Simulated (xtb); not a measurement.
# CH4F2GaO− (SMILES FC[O][GaH2-][F]), step by step

We compute a geometry optimisation (GFN1-xTB), then vibrational wavenumbers, then vibrational wavenumbers of CH4F2GaO−. 

The results are computed with xtb 6.7.1 later snapshot.

## Step 1: The structure to begin with

The species is CH4F2GaO− (9 atoms), meant as a singlet with charge -1. As SMILES, `FC[O][GaH2-][F]`. Geometry: a GFN2-xTB relaxation, a rough one for these elements and not checked as a minimum. This is one conformer, not always the lowest. The run starts from this shape.

Bond lengths: F1–C2 1.416 Å, C2–O3 1.320 Å, O3–Ga4 1.788 Å, Ga4–F5 1.797 Å, C2–H6 1.108 Å, C2–H7 1.108 Å, Ga4–H8 1.557 Å, Ga4–H9 1.549 Å. Some angles: F1–C2–O3 111.5°, C2–O3–Ga4 169.2°, O3–Ga4–F5 107.1°, F1–C2–H6 103.2°, F1–C2–H7 103.3°, O3–C2–H6 114.1°, O3–C2–H7 114.2°, O3–Ga4–H8 108.7°, O3–Ga4–H9 107.9°, F5–Ga4–H8 107.1°.

## Step 2: A structure relaxation at GFN1-xTB (ALPB phenol) (run 1)

Input file input.inp:

```
$chrg -1
$spin 0
$end
```

Input file mol.xyz:

```xyz
9

F     -0.28268000     2.24245000     1.11323000
C      0.14966000     0.89875000     1.21947000
O     -0.01243000     0.24701000     0.08364000
Ga    -0.11502000    -0.90019000    -1.28440000
F     -0.43966000    -2.52511000    -0.58877000
H      1.20622000     0.99787000     1.53704000
H     -0.45359000     0.50253000     2.06005000
H      1.27496000    -0.96986000    -1.98213000
H     -1.32746000    -0.49345000    -2.15813000
```

Started as:

```
$ xtb mol.xyz --gfn 1 --input input.inp --opt vtight --alpb phenol | tee out.txt
```

What it wrote:

```text
* xtb version 6.7.1
[...]
      * Solvation model:               ALPB
        Solvent                        phenol
[...]
        Solvent mass                       9.4110E+01 g/mol
[...]
          :  # basis functions                  34          :
[...]
          :  # electrons                        32          :
[...]
          :  Hamiltonian                  GFN1-xTB          :
[...]
          :  net charge                         -1          :
          :  unpaired electrons                  0          :
[...]
   *** convergence criteria satisfied after 10 iterations ***
[...]
   *** GEOMETRY OPTIMIZATION CONVERGED AFTER 46 ITERATIONS ***
[...]
   *** convergence criteria satisfied after 3 iterations ***
[...]
         ::                     SUMMARY                     ::
         :::::::::::::::::::::::::::::::::::::::::::::::::::::
         :: total energy             -21.026904351918 Eh    ::
         :: w/o Gsasa/hb/shift       -21.021923138280 Eh    ::
         :: gradient norm              0.000077366534 Eh/a0 ::
         :: HOMO-LUMO gap              8.178016358166 eV    ::
         ::.................................................::
         :: SCC energy               -21.090490043624 Eh    ::
         :: -> electrostatic           0.231592834394 Eh    ::
         :: -> Gsolv                  -0.094290735513 Eh    ::
         ::    -> Gelec               -0.089309521874 Eh    ::
         ::    -> Gsasa               -0.003631849102 Eh    ::
         ::    -> Ghb                 -0.005024690575 Eh    ::
         ::    -> Gshift               0.003675326038 Eh    ::
         :: repulsion energy           0.065571744990 Eh    ::
         :: dispersion energy         -0.001986053284 Eh    ::
         :: halogen bond corr.         0.000000000000 Eh    ::
[...]
        16        2.0000           -0.4001711             -10.8892 (HOMO)
        17                         -0.0996345              -2.7112 (LUMO)
[...]
     #   Z sym  total        # sym  WBO       # sym  WBO       # sym  WBO
 ---------------------------------------------------------------------------
     1   9      0.923 --     2      0.771
     2   6      3.840 --     3      1.126     7      0.965     6      0.965
                             1      0.771
     3   8      2.049 --     2      1.126     4      0.753
     4  31      3.400 --     8      0.899     9      0.895     5      0.794
                             3      0.753
     5   9      0.867 --     4      0.794
     6   1      1.030 --     2      0.965
     7   1      1.026 --     2      0.965
     8   1      0.991 --     4      0.899
     9   1      0.991 --     4      0.895
 ---------------------------------------------------------------------------
[...]
          | TOTAL ENERGY              -21.026904351918 Eh   |
          | GRADIENT NORM               0.000077366534 Eh/α |
          | HOMO-LUMO GAP               8.178016358166 eV   |
           -------------------------------------------------
[...]
```

Standard error:

```text
normal termination of xtb
```

It also wrote xtbopt.xyz:

```text
9
 energy: -21.026904351918 gnorm: 0.000077366534 xtb: 6.7.1
F           -0.98901933655296        1.55217399288854        0.97155909098298
C            0.24816440223689        0.85626131612632        1.23032127577899
O            0.60666001015825        0.11114343928338        0.19365238867354
Ga          -0.03770431023545       -0.83939385803728       -1.35391684304700
F           -0.95917163099875       -2.26339823142291       -0.60827025462783
H            0.94774124582355        1.68638824895933        1.45387359700168
H            0.01926645320207        0.30300801472334        2.16356316388335
H            1.24688779232763       -1.41659442460353       -1.95828635923874
H           -1.08282462596133        0.01041150208266       -2.09249605940687
```

It took 0.21 s on 1 thread of Arm Neoverse V2, shared host.

Steps, from the record of the run:

```csv
step,energy from the first frame kept (eV)
0,0.0000
2,-0.1120
4,-0.1296
6,-0.1383
8,-0.1555
10,-0.1716
12,-0.1989
14,-0.2066
16,-0.2087
18,-0.2095
20,-0.2110
22,-0.2125
24,-0.2135
26,-0.2142
28,-0.2150
30,-0.2161
32,-0.2177
34,-0.2171
36,-0.2191
38,-0.2194
40,-0.2194
42,-0.2195
44,-0.2195
45,-0.2195
```

After the run. Bond lengths: F1–C2 1.443 Å, C2–O3 1.326 Å, O3–Ga4 1.927 Å, Ga4–F5 1.853 Å, C2–H6 1.108 Å, C2–H7 1.109 Å, Ga4–H8 1.533 Å, Ga4–H9 1.536 Å. Some angles: F1–C2–O3 111.3°, C2–O3–Ga4 144.5°, O3–Ga4–F5 102.8°, F1–C2–H6 102.5°, F1–C2–H7 102.4°, O3–C2–H6 114.1°, O3–C2–H7 115.7°, O3–Ga4–H8 102.8°, O3–Ga4–H9 109.9°, F5–Ga4–H8 106.6°.

## Step 3: Vibrational wavenumbers at GFN1-xTB (ALPB phenol) (run 2)

Input file xtb.inp:

```
$chrg -1
$spin 0
$end
```

Input file struc.xyz:

```xyz
9

F     -0.98901900     1.55217400     0.97155900
C      0.24816400     0.85626100     1.23032100
O      0.60666000     0.11114300     0.19365200
Ga    -0.03770400    -0.83939400    -1.35391700
F     -0.95917200    -2.26339800    -0.60827000
H      0.94774100     1.68638800     1.45387400
H      0.01926600     0.30300800     2.16356300
H      1.24688800    -1.41659400    -1.95828600
H     -1.08282500     0.01041200    -2.09249600
```

Started as:

```
$ xtb struc.xyz --alpb phenol --hess --input xtb.inp --gfn 1 > xtb.out
```

What it wrote, cut to the lines that bear on the results:

```text
* xtb version 6.7.1
[...]
      * Solvation model:               ALPB
        Solvent                        phenol
[...]
        Solvent mass                       9.4110E+01 g/mol
[...]
          :  # basis functions                  34          :
[...]
          :  # electrons                        32          :
[...]
          :  Hamiltonian                  GFN1-xTB          :
[...]
          :  net charge                         -1          :
          :  unpaired electrons                  0          :
[...]
   *** convergence criteria satisfied after 10 iterations ***
[...]
         ::                     SUMMARY                     ::
         :::::::::::::::::::::::::::::::::::::::::::::::::::::
         :: total energy             -21.026904351895 Eh    ::
         :: w/o Gsasa/hb/shift       -21.021923136944 Eh    ::
         :: gradient norm              0.000077544225 Eh/a0 ::
         :: HOMO-LUMO gap              8.178005122404 eV    ::
         ::.................................................::
         :: SCC energy               -21.090489992992 Eh    ::
         :: -> electrostatic           0.231591249009 Eh    ::
         :: -> Gsolv                  -0.094290740285 Eh    ::
         ::    -> Gelec               -0.089309525334 Eh    ::
         ::    -> Gsasa               -0.003631849041 Eh    ::
         ::    -> Ghb                 -0.005024691948 Eh    ::
         ::    -> Gshift               0.003675326038 Eh    ::
         :: repulsion energy           0.065571694478 Eh    ::
         :: dispersion energy         -0.001986053382 Eh    ::
         :: halogen bond corr.         0.000000000000 Eh    ::
[...]
        16        2.0000           -0.4001711             -10.8892 (HOMO)
        17                         -0.0996345              -2.7112 (LUMO)
[...]
          | TOTAL ENERGY              -21.026904348999 Eh   |
          | TOTAL ENTHALPY            -20.970732441229 Eh   |
          | TOTAL FREE ENERGY         -21.012388158954 Eh   |
          | GRADIENT NORM               0.000077472849 Eh/α |
[...]
```

Standard error:

```text
normal termination of xtb
```

Wall time 0.24 s (1 thread of Arm Neoverse V2, shared host).

## Step 4: The harmonic vibrations at GFN1-xTB (ALPB phenol) (run 3)

Input file input.inp:

```
$thermo
   temp=273.15,323.15,373.15,423.15
   sthr=100
$end
```

Input file mol.xyz:

```xyz
9
start
F     -0.989019     1.552174     0.971559
C      0.248164     0.856261     1.230321
O      0.606660     0.111143     0.193652
Ga    -0.037704    -0.839394    -1.353917
F     -0.959172    -2.263398    -0.608270
H      0.947741     1.686388     1.453874
H      0.019266     0.303008     2.163563
H      1.246888    -1.416594    -1.958286
H     -1.082825     0.010412    -2.092496
```

Started as:

```
$ xtb mol.xyz --hess -c -1 --input input.inp --gfn 1 --alpb phenol > xtb.out
```

What it wrote, cut to the lines that bear on the results:

```text
* xtb version 6.7.1
[...]
      * Solvation model:               ALPB
        Solvent                        phenol
[...]
        Solvent mass                       9.4110E+01 g/mol
[...]
          :  # basis functions                  34          :
[...]
          :  # electrons                        32          :
[...]
          :  Hamiltonian                  GFN1-xTB          :
[...]
          :  net charge                         -1          :
          :  unpaired electrons                  0          :
[...]
   *** convergence criteria satisfied after 10 iterations ***
[...]
         ::                     SUMMARY                     ::
         :::::::::::::::::::::::::::::::::::::::::::::::::::::
         :: total energy             -21.026904351895 Eh    ::
         :: w/o Gsasa/hb/shift       -21.021923136944 Eh    ::
         :: gradient norm              0.000077544225 Eh/a0 ::
         :: HOMO-LUMO gap              8.178005122404 eV    ::
         ::.................................................::
         :: SCC energy               -21.090489992992 Eh    ::
         :: -> electrostatic           0.231591249009 Eh    ::
         :: -> Gsolv                  -0.094290740285 Eh    ::
         ::    -> Gelec               -0.089309525334 Eh    ::
         ::    -> Gsasa               -0.003631849041 Eh    ::
         ::    -> Ghb                 -0.005024691948 Eh    ::
         ::    -> Gshift               0.003675326038 Eh    ::
         :: repulsion energy           0.065571694478 Eh    ::
         :: dispersion energy         -0.001986053382 Eh    ::
         :: halogen bond corr.         0.000000000000 Eh    ::
[...]
        16        2.0000           -0.4001711             -10.8892 (HOMO)
        17                         -0.0996345              -2.7112 (LUMO)
[...]
          | TOTAL ENERGY              -21.026904348999 Eh   |
          | TOTAL ENTHALPY            -20.965111080066 Eh   |
          | TOTAL FREE ENERGY         -21.029415569570 Eh   |
          | GRADIENT NORM               0.000077472849 Eh/α |
[...]
```

Standard error:

```text
normal termination of xtb
```

It also wrote vibspectrum:

```text
$vibrational spectrum
#  mode     symmetry     wave number   IR intensity    selection rules
#                         cm**(-1)      (km*mol⁻¹)        IR
     1                      -0.00         0.00000          -
     2                      -0.00         0.00000          -
     3                      -0.00         0.00000          -
     4                       0.00         0.00000          -
     5                       0.00         0.00000          -
     6                       0.00         0.00000          -
     7        a             44.01         4.86079         YES
     8        a             83.35        10.68412         YES
     9        a             85.17        24.85650         YES
    10        a            173.95        35.59498         YES
    11        a            309.30       158.79028         YES
    12        a            351.44       149.41897         YES
    13        a            467.02       149.11080         YES
    14        a            513.03        45.09887         YES
    15        a            571.37        25.77005         YES
    16        a            664.88       368.72847         YES
    17        a            717.77       342.17405         YES
    18        a            775.66       296.30021         YES
    19        a           1110.98        36.02171         YES
    20        a           1237.28       427.52307         YES
    21        a           1270.87         1.92100         YES
    22        a           1370.43         8.62984         YES
    23        a           1499.80        30.58435         YES
    24        a           1922.33       885.81936         YES
    25        a           2031.84       138.60505         YES
    26        a           2840.48       109.83474         YES
    27        a           2862.20       154.61020         YES
$end
```

It took 0.24 s on 1 thread of Arm Neoverse V2, shared host.

## Step 5: Results

```
                                    quantity          value
    run 1, GFN1-xTB: total energy at the end   -21.02690 Eh
                run 1, GFN1-xTB: HOMO energy      -10.89 eV
                run 1, GFN1-xTB: LUMO energy       -2.71 eV
              run 1, GFN1-xTB: HOMO–LUMO gap        8.18 eV
          run 1, GFN1-xTB: dispersion energy   -5.21 kJ/mol
 run 1, GFN1-xTB: solvent term in the energy  -247.6 kJ/mol
 run 2, GFN1-xTB: lowest harmonic wavenumber        44 cm⁻¹
run 2, GFN1-xTB: highest harmonic wavenumber      2862 cm⁻¹
          run 2, GFN1-xTB: zero-point energy   125.0 kJ/mol
```

**Reading.** The optimisation (run 1, GFN1-xTB) took 46 steps and changed the energy by -0.219 eV. Mulliken charges (run 1, GFN1-xTB) run from -0.56 on O3 to +0.43 on C2. All 21 modes (run 2, GFN1-xTB) are real, so the shape is a minimum at this level. All 21 modes (run 3, GFN1-xTB) are real, so the shape is a minimum at this level. Mulliken charges (run 3, GFN1-xTB) run from -0.56 on O3 to +0.43 on C2.
